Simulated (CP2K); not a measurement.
# CH6GaNSi (SMILES [CH2]1N[SiH2][GaH]1): PM3

What is the vertical singlet–triplet gap of CH6GaNSi at PM3? 

The calculation is run with CP2K 2026.2.

1 further run of the same task is left out (set aside as unsound or not needed).

## 1. The molecule

CH6GaNSi has 10 atoms, charge 0, and is taken as a singlet. As SMILES, `[CH2]1N[SiH2][GaH]1`. Geometry: a rough force-field guess.

Bond lengths: C1–N2 1.389 Å, N2–Si3 1.792 Å, C1–Ga4 2.344 Å, Si3–Ga4 2.403 Å, C1–H5 1.116 Å, C1–H6 1.170 Å, N2–H7 1.067 Å, Si3–H8 1.530 Å, Si3–H9 1.465 Å, Ga4–H10 1.779 Å. Some angles: C1–N2–Si3 105.6°, N2–C1–Ga4 76.4°, N2–Si3–Ga4 69.0°, C1–Ga4–Si3 64.8°, C1–N2–H7 108.9°, Si3–N2–H7 106.5°, N2–C1–H5 113.6°, N2–C1–H6 111.9°, Ga4–C1–H5 138.0°, Ga4–C1–H6 108.3°.

## 2. The energy at PM3

File calc.inp:

```
&GLOBAL
  PROJECT calc
  RUN_TYPE ENERGY
  PRINT_LEVEL MEDIUM
&END GLOBAL

&FORCE_EVAL
  METHOD Quickstep
  &DFT
    &QS
      METHOD PM3
      EPS_DEFAULT 1.0E-10
      &SE
        &COULOMB
          CUTOFF [angstrom] 50
          RC_RANGE [angstrom] 0
        &END COULOMB
        &EXCHANGE
          CUTOFF [angstrom] 50
          RC_RANGE [angstrom] 0
        &END EXCHANGE
      &END SE
    &END QS
    ! cluster boundary conditions
    &POISSON
      PERIODIC NONE
      POISSON_SOLVER ANALYTIC
    &END POISSON
    &SCF
      SCF_GUESS ATOMIC
      EPS_SCF 1.0E-06
      MAX_SCF 50
      &OT
        MINIMIZER DIIS
        PRECONDITIONER FULL_SINGLE_INVERSE
      &END OT
      &OUTER_SCF
        EPS_SCF 1.0E-06
        MAX_SCF 5
      &END OUTER_SCF
    &END SCF
    &PRINT
      &MOMENTS
        PERIODIC F
        REFERENCE COM
        MAX_MOMENT 1
      &END MOMENTS
      &MO_CUBES
        NLUMO 5
        NHOMO -1
        WRITE_CUBE F
      &END MO_CUBES
      &HIRSHFELD OFF
      &END HIRSHFELD
    &END PRINT
  &END DFT
  ! atoms, cell and kinds
  &SUBSYS
    &CELL
      ABC 11.4 12.2 10.7
      PERIODIC NONE
    &END CELL
    &COORD
      SCALED T
      C    0.42250000   0.57459426   0.56451402
      N    0.53020175   0.53046311   0.59857944
      Si   0.52902632   0.39238115   0.54157009
      Ga   0.50516667   0.52102869   0.37343925
      H    0.34882456   0.54876639   0.62656075
      H    0.42285088   0.67039754   0.56903738
      H    0.59791228   0.57215164   0.54875701
      H    0.65117544   0.34489754   0.56556075
      H    0.44208772   0.32960246   0.61263551
      H    0.36850877   0.45148770   0.38587850
    &END COORD
  &END SUBSYS
&END FORCE_EVAL
```

Launch:

```
$ OMP_NUM_THREADS=1 cp2k.psmp -i calc.inp -o calc.out
```

Standard output:

```text
CP2K| version string:                                       CP2K version 2026.2
 CP2K| Input file name                                                  calc.inp

 GLOBAL| Basis set file name                                           BASIS_SET
 GLOBAL| Potential file name                                           POTENTIAL
 GLOBAL| Coordinate file name                                      __STD_INPUT__
 GLOBAL| Method name                                                        CP2K
 GLOBAL| Project name                                                       calc
 GLOBAL| Run type                                                         ENERGY
 GLOBAL| FFT library                                                       FFTW3
 GLOBAL| Diagonalization library                                       ScaLAPACK
 GLOBAL| Global print level                                               MEDIUM
 GLOBAL| Total number of message passing processes                             1
 GLOBAL| Number of threads for this process                                    1
 GLOBAL| CPU model name                          AMD EPYC 7R43 64-Core Processor

 CELL| Volume [angstrom^3]:                                          1488.156000
 CELL| Vector a [angstrom]:      11.400     0.000     0.000   |a| =    11.400000
 CELL| Vector b [angstrom]:       0.000    12.200     0.000   |b| =    12.200000
 CELL| Vector c [angstrom]:       0.000     0.000    10.700   |c| =    10.700000
 CELL| Angle (b,c), alpha [degree]:                                    90.000000
 CELL| Angle (a,c), beta  [degree]:                                    90.000000
 CELL| Angle (a,b), gamma [degree]:                                    90.000000
 CELL| Numerically orthorhombic:                                             YES
 CELL| Periodicity                                                          NONE

 GENERATE|  Preliminary Number of Bonds generated:                             0
 GENERATE|  Achieved consistency in connectivity generation.

                                   2008 - 2015

 SEMIEMPIRICAL|                             Coulomb Integral cutoff/taper values
 SEMIEMPIRICAL| Cutoff [a.u.]                                             94.486
 SEMIEMPIRICAL| Taper  [a.u.]                                             94.486
 SEMIEMPIRICAL| Range  [a.u.]                                              0.000

 SEMIEMPIRICAL|                            Exchange Integral cutoff/taper values
 SEMIEMPIRICAL| Cutoff [a.u.]                                             94.486
 SEMIEMPIRICAL| Taper  [a.u.]                                             94.486
 SEMIEMPIRICAL| Range  [a.u.]                                              0.000

 ATOMIC KIND INFORMATION

  1. Atomic kind: C                                     Number of atoms:       1

     Orbital Basis Set                                             Carbon_STO-6G

       Number of orbital shell sets:                                           2
       Number of orbital shells:                                               2
       Number of primitive Cartesian functions:                               12
       Number of Cartesian basis functions:                                    4
       Number of spherical basis functions:                                    4
       Norm type:                                                              2

     AE Potential information for                                         Carbon
       Gaussian exponent of the core charge distribution:               3.373250
       Electronic configuration (s p d ...):                       2   2   0   0

  2. Atomic kind: N                                     Number of atoms:       1

     Orbital Basis Set                                           Nitrogen_STO-6G

       Number of orbital shell sets:                                           2
       Number of orbital shells:                                               2
       Number of primitive Cartesian functions:                               12
       Number of Cartesian basis functions:                                    4
       Number of spherical basis functions:                                    4
       Norm type:                                                              2

     AE Potential information for                                       Nitrogen
       Gaussian exponent of the core charge distribution:               3.555556
       Electronic configuration (s p d ...):                       2   3   0   0

  3. Atomic kind: Si                                    Number of atoms:       1

     Orbital Basis Set                                            Silicon_STO-6G

       Number of orbital shell sets:                                           2
       Number of orbital shells:                                               2
       Number of primitive Cartesian functions:                               12
       Number of Cartesian basis functions:                                    4
       Number of spherical basis functions:                                    4
       Norm type:                                                              2

     AE Potential information for                                        Silicon
       Gaussian exponent of the core charge distribution:               1.623245
       Electronic configuration (s p d ...):                       2   2   0   0

  4. Atomic kind: Ga                                    Number of atoms:       1

     Orbital Basis Set                                            Gallium_STO-6G

       Number of orbital shell sets:                                           2
       Number of orbital shells:                                               2
       Number of primitive Cartesian functions:                               12
       Number of Cartesian basis functions:                                    4
       Number of spherical basis functions:                                    4
       Norm type:                                                              2

     AE Potential information for                                        Gallium
       Gaussian exponent of the core charge distribution:               1.259763
       Electronic configuration (s p d ...):                       2   1   0   0

  5. Atomic kind: H                                     Number of atoms:       6

     Orbital Basis Set                                           Hydrogen_STO-6G

       Number of orbital shell sets:                                           1
       Number of orbital shells:                                               1
       Number of primitive Cartesian functions:                                6
       Number of Cartesian basis functions:                                    1
       Number of spherical basis functions:                                    1
       Norm type:                                                              2

     AE Potential information for                                       Hydrogen
       Gaussian exponent of the core charge distribution:              12.500000
       Electronic configuration (s p d ...):                       1   0   0   0

 MOLECULE KIND INFORMATION

 All atoms are their own molecule, skipping detailed information

 TOTAL NUMBERS AND MAXIMUM NUMBERS

  Total number of            - Atomic kinds:                                   5
                             - Atoms:                                         10
                             - Shell sets:                                    14
                             - Shells:                                        14
                             - Primitive Cartesian functions:                 84
                             - Cartesian basis functions:                     22
                             - Spherical basis functions:                     22

  Maximum angular momentum of the orbital basis functions:                     1

 MODULE QUICKSTEP: ATOMIC COORDINATES IN ANGSTROM

   Atom Kind Element         X             Y             Z       Z(eff)     Mass
      1    1 C     6      4.816500      7.010050      6.040300   4.0000  12.0107
      2    2 N     7      6.044300      6.471650      6.404800   5.0000  14.0067
      3    3 Si   14      6.030900      4.787050      5.794800   4.0000  28.0855
[... 6 lines of this table left out ...]
     10    5 H     1      4.201000      5.508150      4.128900   1.0000   1.0079

 SCF PARAMETERS         Density guess:                                    ATOMIC
                        --------------------------------------------------------
                        max_scf:                                              50
                        max_scf_history:                                       0
                        max_diis:                                              4
                        --------------------------------------------------------
                        eps_scf:                                        1.00E-06
                        eps_scf_history:                                0.00E+00
                        eps_diis:                                       0.00E+00
                        eps_eigval:                                     1.00E-05
                        --------------------------------------------------------
                        level_shift [a.u.]:                             0.000000
                        --------------------------------------------------------
                        Outer loop SCF in use
                        No variables optimised in outer loop
                        eps_scf                                         1.00E-06
                        max_scf                                                5
                        No outer loop optimization
                        step_size                                       5.00E-01

 PW_GRID| Information for grid number                                          1
 PW_GRID| Cutoff [a.u.]                                                      1.0
 PW_GRID| spherical cutoff:                                                   NO
 PW_GRID|   Bounds   1             -4       4                Points:           9
 PW_GRID|   Bounds   2             -6       5                Points:          12
 PW_GRID|   Bounds   3             -4       4                Points:           9
 PW_GRID| Volume element (a.u.^3)   10.33         Volume (a.u.^3)     10042.5746
 PW_GRID| Grid span                                                    FULLSPACE

 POISSON| Solver                                                        ANALYTIC
 POISSON| Periodicity                                                       NONE

 Extrapolation method: initial_guess

 Number of electrons:                                                         22
 Number of occupied orbitals:                                                 11
 Number of molecular orbitals:                                                11

 Number of orbital functions:                                                 22
 Number of independent orbital functions:                                     22

 SCF WAVEFUNCTION OPTIMIZATION

  ----------------------------------- OT ---------------------------------------
  Minimizer      : DIIS                : direct inversion
                                         in the iterative subspace
                                         using   7 DIIS vectors
                                         safer DIIS on
  Preconditioner : FULL_SINGLE_INVERSE : inversion of
                                         H + eS - 2*(Sc)(c^T*H*c+const)(Sc)^T
  Precond_solver : DEFAULT
  stepsize       :    0.08000000                  energy_gap     :    0.08000000
  eps_taylor     :   0.10000E-15                  max_taylor     :             4
  ----------------------------------- OT ---------------------------------------

  Step     Update method      Time    Convergence         Total energy    Change
  ------------------------------------------------------------------------------
     1 OT DIIS     0.80E-01    0.0     0.28674023       -14.4277367346 -1.44E+01
     2 OT DIIS     0.80E-01    0.0     0.17160792       -15.6289523630 -1.20E+00
     3 OT DIIS     0.80E-01    0.0     0.15073211       -16.0837668355 -4.55E-01
[... 46 lines of this table left out ...]
    50 OT DIIS     0.80E-01    0.0     0.00047305       -18.4521471565 -3.63E-05

  Leaving inner SCF loop after reaching    50 steps.

  Core-core repulsion energy [eV]:                           1144.71209333383808
  Core Hamiltonian energy [eV]:                              -719.79379667180569
  Two-electron integral energy [eV]:                        -1854.05351182860159
  Electronic energy [eV]:                                   -1646.82055258610649

  Total energy [eV]:                                         -502.10845925226852

  Atomic reference energy [eV]:                               505.80287743625610
  Heat of formation [kcal/mol]:                                85.19531399289225

  outer SCF iter =    1 RMS gradient =   0.47E-03 energy =        -18.4521471565

  ----------------------------------- OT ---------------------------------------
  Minimizer      : DIIS                : direct inversion
                                         in the iterative subspace
                                         using   7 DIIS vectors
                                         safer DIIS on
  Preconditioner : FULL_SINGLE_INVERSE : inversion of
                                         H + eS - 2*(Sc)(c^T*H*c+const)(Sc)^T
  Precond_solver : DEFAULT
  stepsize       :    0.08000000                  energy_gap     :    0.08000000
  eps_taylor     :   0.10000E-15                  max_taylor     :             4
  ----------------------------------- OT ---------------------------------------

  Step     Update method      Time    Convergence         Total energy    Change
  ------------------------------------------------------------------------------
     1 OT DIIS     0.80E-01    0.0     0.00308043       -18.4521716667 -2.45E-05
     2 OT DIIS     0.80E-01    0.0     0.00243837       -18.4523353179 -1.64E-04
     3 OT DIIS     0.80E-01    0.0     0.00113264       -18.4526050388 -2.70E-04
[... 17 lines of this table left out ...]
    21 OT DIIS     0.80E-01    0.0     0.00000081       -18.4527325439 -1.13E-10

  *** SCF run converged in    21 steps ***

  Core-core repulsion energy [eV]:                           1144.71209333383808
  Core Hamiltonian energy [eV]:                              -719.55703184038600
  Two-electron integral energy [eV]:                        -1854.55889989351977
  Electronic energy [eV]:                                   -1646.83648178714589

  Total energy [eV]:                                         -502.12438845330786

  Atomic reference energy [eV]:                               505.80287743625610
  Heat of formation [kcal/mol]:                                84.82797786129673

  outer SCF iter =    2 RMS gradient =   0.81E-06 energy =        -18.4527325439
  outer SCF loop converged in   2 iterations or   71 steps

 POPULATION ANALYSIS

  # Atom   Element   Kind        Atomic population                    Net charge
       1      C         1                 3.780867                      0.219133
       2      N         2                 4.835575                      0.164425
       3      Si        3                 2.963341                      1.036659
[... 6 lines of this table left out ...]
      10      H         5                 0.631288                      0.368712
 # Total charge                          22.000000                     -0.000000

 SE_DIPOLE| Dipole type                                             non-periodic
 SE_DIPOLE| Moment [a.u.]           0.78743422       1.46985385      -4.90292375
 SE_DIPOLE| Moment [Debye]          2.00145795       3.73599548     -12.46198795
 SE_DIPOLE| Derivative [a.u.]       0.00000000       0.00000000       0.00000000

 *** WARNING in qs_scf_post_se.F:140 :: Printing of MO cube files not ***
 *** implemented for Semi-Empirical method.                           ***

 ENERGY| Total FORCE_EVAL ( QS ) energy [hartree]            -18.452732543858708

 MEMORY| Estimated peak process memory [MiB]                                 187

 -------------------------------------------------------------------------------
 ----                             MULTIGRID INFO                            ----
 -------------------------------------------------------------------------------
 total grid count     :          2970              cutoff [a.u.]            1.00

 -------------------------------------------------------------------------------
 -                                                                             -
 -                                T I M I N G                                  -
 -                                                                             -
 -------------------------------------------------------------------------------
 SUBROUTINE                       CALLS  ASD         SELF TIME        TOTAL TIME
                                MAXIMUM       AVERAGE  MAXIMUM  AVERAGE  MAXIMUM
 CP2K                                 1  1.0    0.004    0.004    0.816    0.816
 qs_energies                          1  2.0    0.000    0.000    0.804    0.804
 scf_env_do_scf                       1  3.0    0.000    0.000    0.800    0.800
 scf_env_do_scf_inner_loop           71  4.0    0.004    0.004    0.785    0.785
 qs_scf_new_mos                      71  5.0    0.000    0.000    0.721    0.721
 qs_scf_loop_do_ot                   71  6.0    0.000    0.000    0.721    0.721
 ot_scf_mini                         71  7.0    0.001    0.001    0.687    0.687
 dbcsr_multiply_generic            1432 10.2    0.034    0.034    0.615    0.615
 ot_mini                             71  8.0    0.000    0.000    0.473    0.473
 qs_ot_get_derivative                71  9.0    0.000    0.000    0.393    0.393
 make_m2s                          2864 11.2    0.018    0.018    0.285    0.285
 qs_ot_get_derivative_diag           49 10.0    0.001    0.001    0.220    0.220
 make_images                       2864 12.2    0.049    0.049    0.169    0.169
 multiply_cannon                   1432 11.2    0.097    0.097    0.161    0.161
 qs_ot_get_p                         73  7.9    0.000    0.000    0.151    0.151
 -------------------------------------------------------------------------------

 -------------------------------------------------------------------------------
```

Wall time 2 s (1 thread of AMD EPYC 7R43 (Zen 3), shared host); peak memory 0.18 GiB.

[end of part 1 of 2]
